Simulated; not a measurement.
**Al5InN6: from a guess to a relaxed structure**

The task: take a trial cell of Al5InN6 to zero force and stress.

Program: an electronic-structure code. Level of theory: DFT PBE, scalar-relativistic, plane waves, PAW. These are calculated values, not measurements.

## (1) The starting structure

Symmetry: P-3m1, No. 164, trigonal system. Conventional cell: a = 3.390 Å, b = 3.390 Å, c = 16.609 Å, α = 90.00°, β = 90.00°, γ = 120.00°. Around Al (site symmetry -3m) lie 6 N at 2.40 Å. Al (site symmetry 3m) has 6 N at 2.40 Å as nearest neighbours. In (site symmetry -3m) has 6 N at 2.40 Å as nearest neighbours. Around N (site symmetry 3m) lie 6 Al at 2.40 Å. N (site symmetry 3m) has 3 In at 2.40 Å and 3 Al at 2.40 Å as nearest neighbours.

As a file:

```cif
data_structure
_symmetry_space_group_name_H-M 'P 1'
_symmetry_Int_Tables_number 1
_cell_length_a 3.3902
_cell_length_b 3.3902
_cell_length_c 16.6085
_cell_angle_alpha 90.000
_cell_angle_beta 90.000
_cell_angle_gamma 120.000
_cell_volume 165.32
loop_
_atom_site_label
_atom_site_type_symbol
_atom_site_fract_x
_atom_site_fract_y
_atom_site_fract_z
_atom_site_occupancy
Al1 Al 0.00000 0.00000 0.00000 1
Al2 Al 0.33333 0.66667 0.83333 1
Al3 Al 0.66667 0.33333 0.66667 1
Al4 Al 0.33333 0.66667 0.33333 1
Al5 Al 0.66667 0.33333 0.16667 1
In1 In 0.00000 0.00000 0.50000 1
N1 N 0.66667 0.33333 0.91667 1
N2 N 0.00000 0.00000 0.75000 1
N3 N 0.33333 0.66667 0.58333 1
N4 N 0.66667 0.33333 0.41667 1
N5 N 0.00000 0.00000 0.25000 1
N6 N 0.33333 0.66667 0.08333 1
```

The start is an ordering of an alloy on its end members' structure types: elements ordered on the sites of the AlN type, Al/In on Al (P-3m1, No. 164).

## (2) The guess as it stands, on a coarse mesh

File input.yaml:

```yaml
crystal:
  lattice:
    - [3.39020407, 0.0, 0.0]
    - [-1.69510203, 2.93600285, 0.0]
    - [0.0, 0.0, 16.60854019]
  atoms:
    - { symbol: Al, position: [0.0, 0.0, 0.0] }
    - { symbol: Al, position: [0.33333333, 0.66666667, 0.83333333] }
    - { symbol: Al, position: [0.66666667, 0.33333333, 0.66666667] }
    - { symbol: Al, position: [0.33333333, 0.66666667, 0.33333333] }
    - { symbol: Al, position: [0.66666667, 0.33333333, 0.16666667] }
    - { symbol: In, position: [0.0, 0.0, 0.5] }
    - { symbol: "N", position: [0.66666667, 0.33333333, 0.91666667] }
    - { symbol: "N", position: [0.0, 0.0, 0.75] }
    - { symbol: "N", position: [0.33333333, 0.66666667, 0.58333333] }
    - { symbol: "N", position: [0.66666667, 0.33333333, 0.41666667] }
    - { symbol: "N", position: [0.0, 0.0, 0.25] }
    - { symbol: "N", position: [0.33333333, 0.66666667, 0.08333333] }
basis:
  ecutwfc: 420
kpoints:
  mp_grid: { grid: [6, 6, 1] }
hamiltonian:
  xc: pbe
scf:
  occupations: { method: gaussian, width: 0.1 }
  lower_state_search: "off"
output:
  forces: true
  stress: true
  eigenvalues: true
```

Launch:

```console
$ dft run input.yaml --threads 1 --pin off --max-ram 2560MiB --backend cpu --events-out ev --progress --plain --runs-dir out
```

The log of the run:

```text
Warning: RAYON_NUM_THREADS=1 ignored (pool sized by the plan → 1); use --threads N
Engine: dft, aarch64-unknown-linux-gnu
Pseudopotentials: kind: paw
Pseudopotential: Al, paw, valence charge 3, recommended cutoff 420 eV (normal), Al.paw
Pseudopotential: In, paw, valence charge 13, recommended cutoff 420 eV (normal), In.paw
Pseudopotential: N, paw, valence charge 5, recommended cutoff 420 eV (normal), N.paw
Functional definition: PBE
  parameter kappa = 0.804
  parameter beta = 0.06672455060314922
  exchange = pbe_x(kappa = kappa, mu = beta*pi^2/3)
  correlation = pbe_c(beta = beta)
Crystal: 12 atoms, lattice volume = 165.316 Å³
Basis set: ecut = 420 eV, 3223 PW (Γ), exchange–correlation on 48×48×240 points (8 copies of the dense FFT grid, shifted against one another)
Bands: 41, of which v1, the nominal top of the filled ones, is band 29 counted from 1 (28 counted from 0)
Symmetry: 12 space group operations
Space group: P-3m1 (ITA 164), of the structure as read, at distance tolerance 5.5e-5 Å
k-points: 7 of 36
Non-local potential: Al, projectors of the file, l = 0: 2, l = 1: 2, l = 2: 1
Non-local potential: In, projectors of the file, l = 0: 2, l = 1: 2, l = 2: 2, l = 3: 2
Non-local potential: N, projectors of the file, l = 0: 2, l = 1: 2, l = 2: 1
PAW form: soft (Blöchl's): semilocal exchange-correlation on the pseudo side does not see the compensation charge
PAW one-centre angular grid: Al, 110 points (default); XC on 64 Gauss nodes
PAW one-centre angular grid: In, 590 points (default); XC on 64 Gauss nodes
PAW one-centre angular grid: N, 110 points (default); XC on 64 Gauss nodes
Initial density: superposition of atomic densities (neutral atoms: chi_scale 0, normalization atom), corrected by the library's trained network
Initial wavefunctions: pseudopotential atomic-orbital guess
Functional: x = pbe(κ = 0.804, μ = 0.2195149727645171), c = pbe(β = 0.06672455060314922)
SCF iter   1: F=—  HF=-10589.411462 eV  |F-HF|=—  |Δ(HF+E_count)|=         —  Δρ=1.72e-3  dr2=4.99e-2  ethr=1.77e-3  ⟨swp⟩=9.7  Hψ=1376  notcnv=0  defer=4
preconditioner: auto → Resta (q_TF=auto, 2.291 Å⁻¹)  ε∞=4.8  [insulator: Δε(μ)=0.576 eV  Ē_g=11.268 eV  σ=0.100 eV  W_gap=0.80  n_scr=42 (ndim 8)  ℏωp=22.0 eV  f_vac=0.000  D(μ)=1.35/eV (n_scr^D=6)  ε∞_Penn≈4.8]
SCF iter   2: F=—  HF=-10589.408341 eV  |F-HF|=—  |Δ(HF+E_count)|=   3.12e-3  Δρ=7.91e-4  dr2=1.10e-2  ethr=8.61e-5  ⟨swp⟩=1.0  Hψ=343  notcnv=0  defer=4
SCF iter   3: F=—  HF=-10589.407740 eV  |F-HF|=—  |Δ(HF+E_count)|=   6.01e-4  Δρ=2.41e-4  dr2=1.84e-4  ethr=1.90e-5  ⟨swp⟩=1.6  Hψ=254  notcnv=0
automatic band count: iteration 3 solves 38 bands in place of 41: the levels show a gap, and the empty bands left out lie too high to hold charge; the band table lists the bands solved (type scf.n_extra_bands for more)
SCF iter   4: F=—  HF=-10589.407726 eV  |F-HF|=—  |Δ(HF+E_count)|=   1.46e-5  Δρ=8.11e-5  dr2=1.87e-5  ethr=3.17e-7  ⟨swp⟩=2.0  Hψ=377  notcnv=0
SCF iter   5: F=—  HF=-10589.407746 eV  |F-HF|=—  |Δ(HF+E_count)|=   2.05e-5  Δρ=2.99e-5  dr2=4.86e-6  ethr=3.23e-8  ⟨swp⟩=2.3  Hψ=395  notcnv=0
SCF iter   6: F=-10589.407746 eV  HF=-10589.407746 eV  |F-HF|=2.71e-8  |Δ(HF+E_count)|=   5.10e-7  Δρ=3.97e-6  dr2=3.83e-8  ethr=1.72e-10  ⟨swp⟩=8.9  Hψ=1288  notcnv=0
SCF 1 converged in 6 iterations: F = -10589.407746 eV  dr2 = 3.83e-8
SCF converged after 6 iterations
Free energy (F): -10589.407746 eV
Harris-Foulkes:  -10589.407746 eV  (|F-HF|=2.71e-8)
Internal energy: -10589.400091 eV  (E = F + TS)
E sigma→0 (E₀):  -10589.403919 eV
Entropy (-TS):   -0.007654 eV (-0.638 meV/atom)
Fermi energy:    6.380521 eV
--- Per-component energies (eV) ---
  E_band       = -4.753887
  E_kinetic    = 1083.724798
  E_local      = -4213.742166  (includes V_loc(G=0)·N_el)
  E_nonlocal   = 679.980118
  E_hartree    = 1777.771942
  E_xc         = -756.680622
  E_vxc        = -679.856205  (∫ρ·V_xc dr)
  E_paw        = -7247.841245  (= ΣΔE_a)
  E_vpaw       = -430.414684  (= ΣTr[D̂ρ^β])
  E_aug_tail   = 0.000544  (compensation charges beyond the density's cutoff)
  E_ewald      = -1912.613459
  E_smearing   = -0.007654  (= −TS)
  E_closure    = -0.000000  (closes the sum)
  Σ components = -10589.407746   (vs F -10589.407746, Δ=0.00e0)
--- Forces (eV/Å), atoms counted from 1 ---
  atom   1  Al     0.00000000     0.00000000     0.00000000
  atom   2  Al     0.00000000     0.00000000     0.00287282
  atom   3  Al     0.00000000     0.00000000     0.31179614
  atom   4  Al    -0.00000000    -0.00000000    -0.31179614
  atom   5  Al    -0.00000000    -0.00000000    -0.00287282
  atom   6  In     0.00000000     0.00000000     0.00000000
  atom   7  N     -0.00000000    -0.00000000    -0.00276833
  atom   8  N     -0.00000000    -0.00000000    -0.00054982
  atom   9  N      0.00000000     0.00000000     1.57315690
  atom  10  N     -0.00000000    -0.00000000    -1.57315690
  atom  11  N      0.00000000     0.00000000     0.00054982
  atom  12  N      0.00000000     0.00000000     0.00276833
  max |Σ_I F_I| component: 9.58e-17 eV/Å
--- Stress (GPa, compression-positive) ---
      -37.754553       0.000000      -0.000000
        0.000000     -37.754553      -0.000000
       -0.000000      -0.000000     -37.806639
  P = ⅓ Tr σ = -37.7719 GPa (-377.719 kbar)
--- Band table (eV; the first three rows and the last of 7) ---
  k-point 0: bands = ["-7.8042", "-7.3755", "-7.2813", "-7.2009", "-7.2009", "-7.1988", "-7.0114", "-7.0114", "-6.6206", "-6.5381", "-6.0691", "0.5388", "1.5493", "1.5896", "3.7774", "3.8096", "5.8660", "5.8660", "5.9201", "5.9201", "6.0673", "6.0673", "6.0950", "6.0950", "6.2135", "6.2683", "6.2683", "6.2741", "6.2843", "6.2843", "8.3418", "8.3903", "9.4979", "9.5218", "9.6871", "12.9965", "13.2485", "13.3200"]
  k-point 1: bands = ["-7.6331", "-7.4666", "-7.1909", "-7.1334", "-7.1288", "-7.0811", "-7.0237", "-6.8933", "-6.3468", "-6.1869", "-5.8013", "0.9262", "1.6995", "1.8095", "3.0861", "3.4204", "4.0201", "4.5845", "4.5994", "5.1553", "5.4141", "5.4843", "5.6005", "5.6281", "5.6440", "6.0259", "6.0681", "6.1323", "6.2825", "8.3413", "9.1984", "9.3134", "10.0450", "10.6285", "10.6795", "11.6154", "12.1783", "12.3495"]
  k-point 2: bands = ["-7.9569", "-7.2269", "-7.0755", "-7.0470", "-6.9662", "-6.7320", "-6.4530", "-6.2821", "-5.9386", "-5.7416", "-5.1560", "1.2928", "1.4956", "1.9131", "2.0700", "2.1309", "2.4607", "2.7211", "3.8355", "4.2726", "4.7721", "4.9944", "5.0377", "5.1277", "5.6545", "5.6701", "5.7479", "5.7553", "6.1016", "8.1698", "8.9311", "9.1566", "9.7508", "9.8527", "10.8956", "11.6893", "12.7172", "12.8457"]
  k-point 6: bands = ["-7.7317", "-7.7317", "-7.0837", "-7.0837", "-7.0058", "-5.6735", "-5.6730", "-5.6693", "-5.6693", "-5.1635", "-5.1635", "1.4411", "1.7701", "1.7701", "1.9331", "2.0335", "2.0335", "2.7356", "2.7906", "2.7906", "3.3967", "3.5007", "3.5007", "4.5769", "4.6347", "4.6347", "5.2467", "5.3246", "5.3246", "9.6633", "9.6633", "9.6693", "10.3573", "10.3573", "10.3853", "12.2812", "12.4108", "12.4108"]
```

It took 3 s on 1 thread of Arm Neoverse V2, shared host; peak memory 0.39 GiB.

From the probe: pressure -37.8 GPa, largest force 1.57 eV/Å, gap on this mesh none (metal). A guess like this is first relaxed loosely on the coarse mesh.

## (3) Spin check on a coarse mesh

File input.yaml:

```yaml
crystal:
  lattice:
    - [3.39020407, 0.0, 0.0]
    - [-1.69510203, 2.93600285, 0.0]
    - [0.0, 0.0, 16.60854019]
  atoms:
    - { symbol: Al, position: [0.0, 0.0, 0.0] }
    - { symbol: Al, position: [0.33333333, 0.66666667, 0.83333333] }
    - { symbol: Al, position: [0.66666667, 0.33333333, 0.66666667] }
    - { symbol: Al, position: [0.33333333, 0.66666667, 0.33333333] }
    - { symbol: Al, position: [0.66666667, 0.33333333, 0.16666667] }
    - { symbol: In, position: [0.0, 0.0, 0.5] }
    - { symbol: "N", position: [0.66666667, 0.33333333, 0.91666667], spin: 1.0 }
    - { symbol: "N", position: [0.0, 0.0, 0.75], spin: 1.0 }
    - { symbol: "N", position: [0.33333333, 0.66666667, 0.58333333], spin: 1.0 }
    - { symbol: "N", position: [0.66666667, 0.33333333, 0.41666667], spin: 1.0 }
    - { symbol: "N", position: [0.0, 0.0, 0.25], spin: 1.0 }
    - { symbol: "N", position: [0.33333333, 0.66666667, 0.08333333], spin: 1.0 }
basis:
  ecutwfc: 420
kpoints:
  mp_grid: { grid: [6, 6, 1] }
hamiltonian:
  xc: pbe
scf:
  occupations: { method: gaussian, width: 0.1 }
  lower_state_search: "off"
output:
  forces: true
  stress: true
  eigenvalues: true
  populations: true
magnetization:
  spin_polarized: true
```

Launch:

```console
$ dft run input.yaml --threads 1 --pin off --max-ram 2560MiB --backend cpu --events-out ev --progress --plain --runs-dir out
```

The log of the run, cut to the lines that bear on the results:

```text
[...]
SCF converged after 17 iterations
Magnetization: -0.0000 μB (29.0000 up, 29.0000 down)
Absolute magnetization: 0.0000 μB (∫|ρ↑−ρ↓|, with the PAW one-centre terms)
Spin contamination: 0.0000 ħ² per cell (⟨S²⟩ above its minimum at these occupations)
[...]
Free energy (F): -10589.407746 eV
[...]
E sigma→0 (E₀):  -10589.403918 eV
Entropy (-TS):   -0.007655 eV (-0.638 meV/atom)
Fermi energy:    6.380488 eV
[...]
  site symbol       q [e]    m [muB]
     0     Al      2.1065     0.0000
     1     Al      2.1065     0.0000
     2     Al      2.1097    -0.0000
     3     Al      2.1097    -0.0000
     4     Al      2.1065     0.0000
     5     In     12.1137    -0.0000
     6      N      5.8331    -0.0000
     7      N      5.8328    -0.0000
     8      N      5.8350     0.0000
     9      N      5.8350     0.0000
    10      N      5.8328    -0.0000
    11      N      5.8331    -0.0000
  spilling = 0.005959 (of n_electrons = 58.000000)
```

It took 13 s on 1 thread of Arm Neoverse V2, shared host; peak memory 0.45 GiB.

Per atom:

```
atom  Löwdin electrons
 Al1              2.11
 Al2              2.11
 Al3              2.11
 Al4              2.11
 Al5              2.11
 In6             12.11
  N7              5.83
  N8              5.83
  N9              5.84
 N10              5.84
 N11              5.83
 N12              5.83
```

The Löwdin counts miss 0.35 of the 58 electrons, which the atomic orbitals do not span, so they are no charges.

The same cell is solved with trial moments on N. The largest site moment that stays is 0.00 μB and the cell's total 0.00 μB. The workflow keeps spin only above 0.25 μB on a site, so the next run goes without spin.

(Continued in part 2 of 4.)
